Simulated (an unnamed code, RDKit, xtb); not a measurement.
**C3H10BFO2: which of the isomers drawn lies lowest?**

A sample of isomers of C3H10BFO2 is drawn. Aim: find which of them has the lowest free energy at 298.15 K, then its properties. The sample is small against all isomers, and the most stable one of this formula need not be in it.

The funnel: GFN2-xTB relaxations, single points with a density functional, relaxations at PBE-D3(BJ)/def2-SVP, harmonic vibrations (at GFN2-xTB), and a last energy at a higher level. All values are calculated.

1 further run of the same task is left out (set aside as unsound or not needed).

### 1 Candidates

Isomers were taken from a list of plausible structures; this is a sample, not all of them. That gives 4 candidates.

```tsv
label	SMILES	spin
c016	C[O+](C)[BH2-]OCF	singlet
c139	[BH3-][O+](C)COCF	singlet
c143	COC[O+](C)[BH2-]F	singlet
c632	[BH3-][O+](CF)COC	singlet
```

Candidates are built by distance geometry, with a force field where one applies, in up to four conformers (letters a to d).

### 2 First filter: tight binding

All 16 starts are relaxed the same way. One of them, c139c (taken from a list of plausible isomers, embedded by distance geometry and UFF), in full:

Contents of start.xyz:

```xyz
17
c139c
C     -0.455621    -0.151834    -2.458359
C     -0.140061    -1.237139    -0.377395
C      1.444177    -2.913278    -0.030009
B      1.093534     0.730454    -0.899853
F      0.539106    -4.004177     0.002909
O      0.474637    -0.510325    -1.475209
O      0.769488    -1.785698     0.525447
H      1.675976     1.325945    -1.810147
H      0.316680     1.424577    -0.431562
H      1.930287     0.458341    -0.122800
H     -0.020011     0.402648    -3.311413
H     -1.302521     0.395363    -2.036739
H     -0.906999    -1.095143    -2.886821
H     -0.828546    -2.078257    -0.777918
H     -0.900228    -0.592147     0.202462
H      1.750250    -2.690613    -1.078784
H      2.315593    -3.115822     0.600974
```

The run is started by

```sh
$ xtb start.xyz --gfn 2 --opt
```

The log of the run (excerpt; [...] marks lines left out):

```text
* xtb version 6.7.1
[...]
          :  # basis functions                  38          :
[...]
          :  # electrons                        44          :
[...]
          :  Hamiltonian                  GFN2-xTB          :
[...]
          :  net charge                          0          :
          :  unpaired electrons                  0          :
[...]
   *** convergence criteria satisfied after 11 iterations ***
[...]
   *** GEOMETRY OPTIMIZATION CONVERGED AFTER 16 ITERATIONS ***
[...]
   *** convergence criteria satisfied after 3 iterations ***
[...]
         ::                     SUMMARY                     ::
         :::::::::::::::::::::::::::::::::::::::::::::::::::::
         :: total energy             -25.606966900208 Eh    ::
         :: gradient norm              0.000800904642 Eh/a0 ::
         :: HOMO-LUMO gap              8.497951050283 eV    ::
         ::.................................................::
         :: SCC energy               -25.791319716826 Eh    ::
         :: -> isotropic ES            0.075194516482 Eh    ::
         :: -> anisotropic ES          0.007979320687 Eh    ::
         :: -> anisotropic XC         -0.005208277758 Eh    ::
         :: -> dispersion             -0.010456879791 Eh    ::
         :: repulsion energy           0.184352816618 Eh    ::
         :: add. restraining           0.000000000000 Eh    ::
         :: total charge               0.000000000000 e     ::
         :::::::::::::::::::::::::::::::::::::::::::::::::::::
[...]
        22        2.0000           -0.3817920             -10.3891 (HOMO)
        23                         -0.0694981              -1.8911 (LUMO)
[...]
     #   Z          covCN         q      C6AA      α(0)
     1   6          3.653     0.016    20.606     6.518
     2   6          3.612     0.210    17.736     6.080
     3   6          3.518     0.239    18.040     6.266
     4   5          3.469     0.217    18.035     7.066
     5   9          0.783    -0.254    11.808     4.059
     6   8          2.364    -0.174    16.899     5.552
     7   8          1.704    -0.271    18.487     5.805
     8   1          0.934    -0.156     7.971     4.414
     9   1          0.932    -0.170     8.797     4.638
    10   1          0.935    -0.150     7.684     4.334
    11   1          0.925     0.098     1.801     2.099
    12   1          0.924     0.062     2.174     2.306
    13   1          0.924     0.057     2.236     2.338
    14   1          0.923     0.047     2.363     2.404
[...]
     #   Z sym  total        # sym  WBO       # sym  WBO       # sym  WBO
 ---------------------------------------------------------------------------
     1   6      3.913 --    12      0.977    13      0.977    11      0.973
                             6      0.953
     2   6      3.912 --     7      1.005    15      0.957    14      0.957
                             6      0.940
     3   6      3.877 --     7      1.014    17      0.959    16      0.958
                             5      0.924
     4   5      3.374 --    10      0.966     8      0.962     9      0.961
                             6      0.455
     5   9      1.006 --     3      0.924
     6   8      2.434 --     1      0.953     2      0.940     4      0.455
     7   8      2.154 --     3      1.014     2      1.005
     8   1      0.976 --     4      0.962
     9   1      0.971 --     4      0.961
[...]
molecular dipole:
                 x           y           z       tot (Debye)
 q only:       -0.823      -0.476      -0.596
   full:       -1.050      -0.670      -0.748       3.693
molecular quadrupole (traceless):
[...]
          | TOTAL ENERGY              -25.606966900208 Eh   |
          | GRADIENT NORM               0.000800904642 Eh/α |
          | HOMO-LUMO GAP               8.497951050283 eV   |
           -------------------------------------------------
[...]
```

### 3 Distinct minima at GFN2-xTB

16 of the 16 relaxations converged; 1 ended on a minimum already found. 15 distinct structures remain:

```tsv
label	start	SMILES after	spin	energy (kcal/mol)	note
c143d	drawn	COC[O+](C)[BH2-]F	singlet	0.0	
c143b	drawn	COC[O+](C)[BH2-]F	singlet	1.0	
c143c	drawn	COC[O+](C)[BH2-]F	singlet	1.8	
c143a	drawn	COC[O+](C)[BH2-]F	singlet	5.5	
c016d	drawn	C[O+](C)[BH2-]OCF	singlet	9.4	
c016b	drawn	[BH2][O][CH2][F].[CH3][O][CH3] ‡	singlet	11.5	loosely bound
c016a	drawn	[BH2][O][CH2][F].[CH3][O][CH3] ‡	singlet	12.5	loosely bound
c016c	drawn	C[O+](C)[BH2-]OCF	singlet	15.3	
c632b	drawn	[BH3-][O+](CF)COC	singlet	36.3	
c139c	drawn	[BH3-][O+](C)COCF	singlet	36.3	
c139b	drawn	[BH3-][O+](C)COCF	singlet	36.4	
c139a	drawn	[BH3-][O+](C)COCF	singlet	37.2	
c139d	drawn	[BH3-][O+](C)COCF	singlet	38.1	
c632d	drawn	[BH3-][O+](CF)COC	singlet	38.7	
c632c	drawn	[BH3-][O+](CF)COC	singlet	40.9
```

‡ marks the bonded skeleton alone, with all bonds drawn single: no Lewis structure was assigned that passes a check against the bond lengths.

### 4 Second filter: single points

A choice of the minima (the low ones first, few conformers of a pattern, up to a cap) and the lowest that fell apart get a single point at r2SCAN-D4/def2-SVP on the tight-binding geometry, and one at HF/STO-3G for comparison. The lowest singlets are also tried as triplets at the same geometry (label ending in t). Within 30 kcal/mol but not screened, among others: c143c, c143a, c016a, c016c. The first, c143d:

Contents of input.yaml:

```yaml
crystal:
  periodic: [false, false, false]
  atoms:
    - symbol: C
      position_ang: [2.087420, 2.531466, -0.519068]
    - symbol: C
      position_ang: [1.048742, 0.528437, 0.127583]
    - symbol: C
      position_ang: [-1.238027, 1.078227, -0.109310]
    - symbol: B
      position_ang: [-0.350630, -0.943476, -1.453606]
    - symbol: F
      position_ang: [-0.544618, -1.740585, -0.350962]
    - symbol: O
      position_ang: [1.441863, 1.795105, 0.506636]
    - symbol: O
      position_ang: [-0.071922, 0.573499, -0.758917]
    - symbol: H
      position_ang: [3.014600, 2.035612, -0.823372]
    - symbol: H
      position_ang: [2.313831, 3.506044, -0.094630]
    - symbol: H
      position_ang: [1.439142, 2.648073, -1.391443]
    - symbol: H
      position_ang: [1.834193, -0.006837, -0.419861]
    - symbol: H
      position_ang: [0.786221, -0.016805, 1.041855]
    - symbol: H
      position_ang: [-1.631407, 0.341844, 0.595263]
    - symbol: H
      position_ang: [-1.974684, 1.274896, -0.884932]
    - symbol: H
      position_ang: [-0.981936, 2.000605, 0.414410]
    - symbol: H
      position_ang: [-1.332365, -0.785571, -2.096140]
    - symbol: H
      position_ang: [0.659716, -1.184096, -2.027657]
basis:
  gaussian:
    orbitals: def2-SVP
hamiltonian:
  xc: r2scan
  dispersion: d4
scf:
  lower_state_search: "off"
```

The run is started by

```sh
$ dft run input.yaml --threads 4 --pin off --max-ram 7830MiB --events-out events.jsonl --progress --plain --runs-dir runs
```

The log of the run (excerpt; [...] marks lines left out):

```text
Warning: RAYON_NUM_THREADS=4 ignored (pool sized by the plan → 4); use --threads N
Functional definition: r2SCAN
  name "r2SCAN"
[...]
1642 factors; their error is unknown
[...]
mean field -10747.89230894 eV, -394.9777571703 hartree, gradient 7.5e-6 eV, S^2 0.000000; 0 other end points of the search recorded, 0 dependent functions left out
reference -10747.89232034 eV, -394.9777575894 hartree; 29, 29 occupied and 119, 119 virtual orbitals, 1642 factors
Total energy: -10747.98224824 eV, -394.9810623788 hartree
Checks for a lower state left out: stability, starts, cluster_reference, orbital_swaps, neighbouring_geometries, increment
```

It took 2.2 s on 4 threads of Arm Neoverse V1, shared host; peak memory 0.19 GiB.

Relative energies in kcal/mol, each column from its lowest structure that stays in one piece:

```tsv
label	SMILES	spin	GFN2-xTB	HF/STO-3G	r2SCAN-D4/def2-SVP
c143d	COC[O+](C)[BH2-]F	singlet	0.0	0.1	0.0
c143b	COC[O+](C)[BH2-]F	singlet	1.0	0.0	0.6
c016d	C[O+](C)[BH2-]OCF	singlet	9.4	5.2	6.4
c016b	[BH2][O][CH2][F].[CH3][O][CH3] ‡	singlet	11.5	8.5	9.7
c143dt	COC[O+](C)[BH2-]F	triplet	–	–	180.1
c016dt	C[O+](C)[BH2-]OCF	triplet	–	–	181.7
```

‡ marks the bonded skeleton alone, with all bonds drawn single: no Lewis structure was assigned that passes a check against the bond lengths.

### 5 Third filter: density-functional geometries

3 candidates are relaxed at PBE-D3(BJ)/def2-SVP (chosen among the lowest in one piece, one conformer a pattern, with other spins of them). The first, c143d:

Contents of input.yaml:

```yaml
crystal:
  periodic: [false, false, false]
  atoms:
    - {symbol: C, position_ang: [2.087420, 2.531466, -0.519068]}
    - {symbol: C, position_ang: [1.048742, 0.528437, 0.127583]}
    - {symbol: C, position_ang: [-1.238027, 1.078227, -0.109310]}
    - {symbol: B, position_ang: [-0.350630, -0.943476, -1.453606]}
    - {symbol: F, position_ang: [-0.544618, -1.740585, -0.350962]}
    - {symbol: O, position_ang: [1.441863, 1.795105, 0.506636]}
    - {symbol: O, position_ang: [-0.071922, 0.573499, -0.758917]}
    - {symbol: H, position_ang: [3.014600, 2.035612, -0.823372]}
    - {symbol: H, position_ang: [2.313831, 3.506044, -0.094630]}
    - {symbol: H, position_ang: [1.439142, 2.648073, -1.391443]}
    - {symbol: H, position_ang: [1.834193, -0.006837, -0.419861]}
    - {symbol: H, position_ang: [0.786221, -0.016805, 1.041855]}
    - {symbol: H, position_ang: [-1.631407, 0.341844, 0.595263]}
    - {symbol: H, position_ang: [-1.974684, 1.274896, -0.884932]}
    - {symbol: H, position_ang: [-0.981936, 2.000605, 0.414410]}
    - {symbol: H, position_ang: [-1.332365, -0.785571, -2.096140]}
    - {symbol: H, position_ang: [0.659716, -1.184096, -2.027657]}
basis:
  gaussian:
    orbitals: def2-SVP
scf:
  lower_state_search: off
relax:
  f_tol: 0.006
hamiltonian:
  xc: pbe
  dispersion: d3bj
```

The run is started by

```sh
$ dft run input.yaml --threads 4 --pin off --max-ram 7830MiB --events-out events.jsonl --progress --plain --runs-dir runs
```

The log of the run (excerpt; [...] marks lines left out):

```text
Warning: RAYON_NUM_THREADS=4 ignored (pool sized by the plan → 4); use --threads N
[...]
Functional definition: PBE
  name "PBE"
[...]
1642 factors; their error is unknown
[...]
mean field -10740.88179636 eV, -394.7201255850 hartree, gradient 2.8e-6 eV, S^2 0.000000; 0 other end points of the search recorded, 0 dependent functions left out
[...]
reference -10740.88183751 eV, -394.7201270971 hartree; 29, 29 occupied and 119, 119 virtual orbitals, 1642 factors
relax step   1: F+E_penalty+E_count = -10741.22416873 eV  Δ(F+E_penalty+E_count) = +0.000e0 eV  max|allowed force component| = 9.345e-1 eV/Å  Δτ_max = 0.0000 Å  (19 SCF iters, accepted)
[...]
relax step   3: F+E_penalty+E_count = -10741.37468746 eV  Δ(F+E_penalty+E_count) = -1.915e-2 eV  max|allowed force component| = 2.503e-1 eV/Å  Δτ_max = 0.0674 Å  (19 SCF iters, accepted)
[...]
Atom 8 at     2.393257     3.502233    -0.208105 Å, force    -0.000391    -0.000400     0.000665 eV/Å
Atom 9 at     1.391789     2.629353    -1.435646 Å, force    -0.000137    -0.000439     0.000921 eV/Å
Atom 10 at     1.822892    -0.046019    -0.340343 Å, force    -0.000821     0.000134    -0.000438 eV/Å
Atom 11 at     0.795945     0.047292     1.177115 Å, force     0.000003     0.000744     0.000441 eV/Å
Atom 12 at    -1.694084     0.318048     0.669849 Å, force     0.000331     0.000584    -0.000156 eV/Å
Atom 13 at    -2.014651     1.222748    -0.867634 Å, force     0.000796    -0.000901     0.000323 eV/Å
Atom 14 at    -1.034188     2.006358     0.450585 Å, force     0.000182    -0.000929    -0.000241 eV/Å
Atom 15 at    -1.250344    -0.632092    -2.232618 Å, force     0.001019    -0.001555    -0.000273 eV/Å
Atom 16 at     0.798466    -1.079367    -1.995851 Å, force    -0.000839    -0.000655    -0.000127 eV/Å
Dipole moment:     0.227030     0.829576     0.331487 e Å
Checks for a lower state left out: stability, starts, cluster_reference, orbital_swaps, neighbouring_geometries, increment
```

It took 16 s on 4 threads of Arm Neoverse V1, shared host; peak memory 0.19 GiB.

Energy change by step (eV): 0.0000, -0.1314, -0.1505, -0.1543, -0.1559, -0.1567, -0.1577, -0.1579, -0.1580, -0.1580.

After the run. Bond lengths: B4–F5 1.390 Å, C1–O6 1.427 Å, C2–O6 1.372 Å, C2–O7 1.468 Å, C3–O7 1.445 Å, B4–O7 1.685 Å, C1–H8 1.113 Å, C1–H9 1.105 Å, C1–H10 1.111 Å, C2–H11 1.111 Å, C2–H12 1.109 Å, C3–H13 1.109 Å, C3–H14 1.103 Å, C3–H15 1.106 Å, B4–H16 1.230 Å, B4–H17 1.232 Å. Some angles: F5–B4–O7 103.8°, C1–O6–C2 114.2°, O6–C2–O7 111.3°, C2–O7–C3 113.2°, C2–O7–B4 114.3°, C3–O7–B4 114.4°, F5–B4–H16 114.9°, F5–B4–H17 114.6°, O7–B4–H16 101.0°, O7–B4–H17 101.0°.

### 6 After refinement

```tsv
label	spin	r2SCAN-D4/def2-SVP (kcal/mol)	PBE-D3(BJ)/def2-SVP, relaxed (kcal/mol)	time	note
c143d	singlet	0.0	0.0	16 s	
c016d	singlet	6.4	6.6	16 s	
c143dt	triplet	180.1	99.9	2.3 min	fell apart (BF.COCOC)
```

c143d: Bond lengths: B4–F5 1.390 Å, C1–O6 1.427 Å, C2–O6 1.372 Å, C2–O7 1.468 Å, C3–O7 1.445 Å, B4–O7 1.685 Å, C1–H8 1.113 Å, C1–H9 1.105 Å, C1–H10 1.111 Å, C2–H11 1.111 Å, C2–H12 1.109 Å, C3–H13 1.109 Å, C3–H14 1.103 Å, C3–H15 1.106 Å, B4–H16 1.230 Å, B4–H17 1.232 Å. Some angles: F5–B4–O7 103.8°, C1–O6–C2 114.2°, O6–C2–O7 111.3°, C2–O7–C3 113.2°, C2–O7–B4 114.3°, C3–O7–B4 114.4°, F5–B4–H16 114.9°, F5–B4–H17 114.6°, O7–B4–H16 101.0°, O7–B4–H17 101.0°.

c016d: Bond lengths: C3–F5 1.404 Å, C1–O6 1.431 Å, C2–O6 1.437 Å, B4–O6 1.738 Å, C3–O7 1.370 Å, B4–O7 1.423 Å, C1–H8 1.108 Å, C1–H9 1.112 Å, C1–H10 1.105 Å, C2–H11 1.111 Å, C2–H12 1.108 Å, C2–H13 1.102 Å, B4–H14 1.232 Å, B4–H15 1.229 Å, C3–H16 1.117 Å, C3–H17 1.113 Å. Some angles: F5–C3–O7 110.6°, C1–O6–C2 113.9°, C1–O6–B4 112.3°, C2–O6–B4 115.2°, O6–B4–O7 105.9°, C3–O7–B4 119.8°, F5–C3–H16 106.6°, F5–C3–H17 106.8°, O7–C3–H16 112.1°, O7–C3–H17 109.3°.

c143dt: Bond lengths: B4–F5 1.358 Å, C1–O6 1.421 Å, C2–O6 1.388 Å, C2–O7 1.432 Å, C3–O7 1.428 Å, C1–H8 1.115 Å, C1–H9 1.106 Å, C1–H10 1.112 Å, C2–H11 1.114 Å, C2–H12 1.112 Å, C3–H13 1.112 Å, C3–H14 1.106 Å, C3–H15 1.110 Å, B4–H16 1.335 Å, B4–H17 1.276 Å. Some angles: C1–O6–C2 113.8°, O6–C2–O7 112.4°, C2–O7–C3 113.0°, F5–B4–H16 110.8°, F5–B4–H17 118.6°, O6–C1–H8 111.2°, O6–C1–H9 107.2°, O6–C1–H10 111.9°, O6–C2–H11 112.6°, O6–C2–H12 106.9°.

### 7 Vibrations and thermal terms

The lowest few in one piece go on as finalists (c143dt drops out). In this search the thermal terms come from GFN2-xTB at its own nearest minimum. The first, c143d:

Contents of start.xyz:

```xyz
17
c143d
C      2.087587     2.506481    -0.578224
C      1.072763     0.546294     0.226523
C     -1.289779     1.055649    -0.052642
B     -0.313794    -0.923694    -1.490086
F     -0.624848    -1.830174    -0.483231
O      1.463377     1.829823     0.511867
O     -0.092218     0.530453    -0.667342
H      2.987970     1.953051    -0.928368
H      2.393257     3.502233    -0.208105
H      1.391789     2.629353    -1.435646
H      1.822892    -0.046019    -0.340343
H      0.795945     0.047292     1.177115
H     -1.694084     0.318048     0.669849
H     -2.014651     1.222748    -0.867634
H     -1.034188     2.006358     0.450585
H     -1.250344    -0.632092    -2.232618
H      0.798466    -1.079367    -1.995851
```

The run is started by

```sh
$ xtb start.xyz --gfn 2 --ohess tight
```

The log of the run (excerpt; [...] marks lines left out):

```text
* xtb version 6.7.1
[...]
          :  # basis functions                  38          :
[...]
          :  # electrons                        44          :
[...]
          :  Hamiltonian                  GFN2-xTB          :
[...]
          :  net charge                          0          :
          :  unpaired electrons                  0          :
[...]
   *** convergence criteria satisfied after 11 iterations ***
[...]
   *** GEOMETRY OPTIMIZATION CONVERGED AFTER 14 ITERATIONS ***
[...]
   *** convergence criteria satisfied after 3 iterations ***
[...]
         ::                     SUMMARY                     ::
         :::::::::::::::::::::::::::::::::::::::::::::::::::::
         :: total energy             -25.664891969932 Eh    ::
         :: gradient norm              0.000203201192 Eh/a0 ::
         :: HOMO-LUMO gap              8.730603009550 eV    ::
         ::.................................................::
         :: SCC energy               -25.856502861938 Eh    ::
         :: -> isotropic ES            0.079839414998 Eh    ::
         :: -> anisotropic ES          0.002485592949 Eh    ::
         :: -> anisotropic XC         -0.000967158346 Eh    ::
         :: -> dispersion             -0.009723222112 Eh    ::
         :: repulsion energy           0.191610892006 Eh    ::
         :: add. restraining           0.000000000000 Eh    ::
         :: total charge              -0.000000000000 e     ::
         :::::::::::::::::::::::::::::::::::::::::::::::::::::
[...]
        22        2.0000           -0.3898696             -10.6089 (HOMO)
        23                         -0.0690258              -1.8783 (LUMO)
[...]
molecular dipole:
                 x           y           z       tot (Debye)
 q only:        0.345       1.686       0.183
   full:        0.410       1.774       0.267       4.677
molecular quadrupole (traceless):
[...]
          | TOTAL ENERGY              -25.664891969932 Eh   |
          | TOTAL ENTHALPY            -25.519078701840 Eh   |
          | TOTAL FREE ENERGY         -25.563278282717 Eh   |
          | GRADIENT NORM               0.000203238343 Eh/α |
[...]
```

### 8 Thermal terms of the finalists

As xtb prints them, at 298.15 K, with its own treatment of low modes:

```tsv
label	SMILES	spin	lowest mode (cm⁻¹)	zero-point (kcal/mol)	G − E (kcal/mol)
c143d	COC[O+](C)[BH2-]F	singlet	61	85.1	63.8
c016d	C[O+](C)[BH2-]OCF	singlet	52	84.7	63.3
```

### 9 The final energy

Each finalist gets a single point at CCSD(T)/def2-SVP + MP2/def2-TZVPP - MP2/def2-SVP.

c143d, CCSD(T)/def2-SVP:

Contents of input.yaml:

```yaml
crystal:
  periodic: [false, false, false]
  atoms:
    - {symbol: C, position_ang: [2.087587, 2.506481, -0.578224]}
    - {symbol: C, position_ang: [1.072763, 0.546294, 0.226523]}
    - {symbol: C, position_ang: [-1.289779, 1.055649, -0.052642]}
    - {symbol: B, position_ang: [-0.313794, -0.923694, -1.490086]}
    - {symbol: F, position_ang: [-0.624848, -1.830174, -0.483231]}
    - {symbol: O, position_ang: [1.463377, 1.829823, 0.511867]}
    - {symbol: O, position_ang: [-0.092218, 0.530453, -0.667342]}
    - {symbol: H, position_ang: [2.987970, 1.953051, -0.928368]}
    - {symbol: H, position_ang: [2.393257, 3.502233, -0.208105]}
    - {symbol: H, position_ang: [1.391789, 2.629353, -1.435646]}
    - {symbol: H, position_ang: [1.822892, -0.046019, -0.340343]}
    - {symbol: H, position_ang: [0.795945, 0.047292, 1.177115]}
    - {symbol: H, position_ang: [-1.694084, 0.318048, 0.669849]}
    - {symbol: H, position_ang: [-2.014651, 1.222748, -0.867634]}
    - {symbol: H, position_ang: [-1.034188, 2.006358, 0.450585]}
    - {symbol: H, position_ang: [-1.250344, -0.632092, -2.232618]}
    - {symbol: H, position_ang: [0.798466, -1.079367, -1.995851]}
basis:
  gaussian: {orbitals: def2-SVP}
total_charge: 0
correlation: {method: ccsd_t, frozen_orbitals: {C: 1, O: 1, F: 1, H: 0, B: 1}}
```

The run is started by

```sh
$ dft run input.yaml --threads 4 --pin off --max-ram 7830MiB --events-out events.jsonl --progress --plain --runs-dir runs
```

The log of the run (excerpt; [...] marks lines left out):

```text
Warning: RAYON_NUM_THREADS=4 ignored (pool sized by the plan → 4); use --threads N
Functional definition: HF
  name "HF"
[...]
1487 factors; integrals over basis functions are off by at most 1.3e-3 eV
[...]
mean field -10693.69961780 eV, -392.9862125041 hartree, gradient 1.5e-6 eV, S^2 0.000000; 0 other end points of the search recorded, 0 dependent functions left out
7 core orbitals not correlated: weight in the atoms' cores, before any rotation towards them, 1.000 or more for the frozen orbitals, at most 0.000 for the correlated occupied ones
reference -10693.69961780 eV, -392.9862125041 hartree; 22, 22 occupied and 119, 119 virtual orbitals, 1487 factors
second order -29.53512901 eV of doubles, -0.00000000 eV of singles
cycle   1  -30.45402012 eV  change   -9.2e-1 eV  update   1.2e-1
[...]
cycle   9  -31.40932563 eV  change   -1.5e-5 eV  update   1.8e-5
perturbative correction -0.78604081 eV, -0.0288864668 hartree
Total energy: -10725.89498423 eV, -394.1693703977 hartree
```

It took 51 s on 4 threads of Arm Neoverse V1, shared host; peak memory 1.5 GiB.

(Part 1 of 2 ends here.)
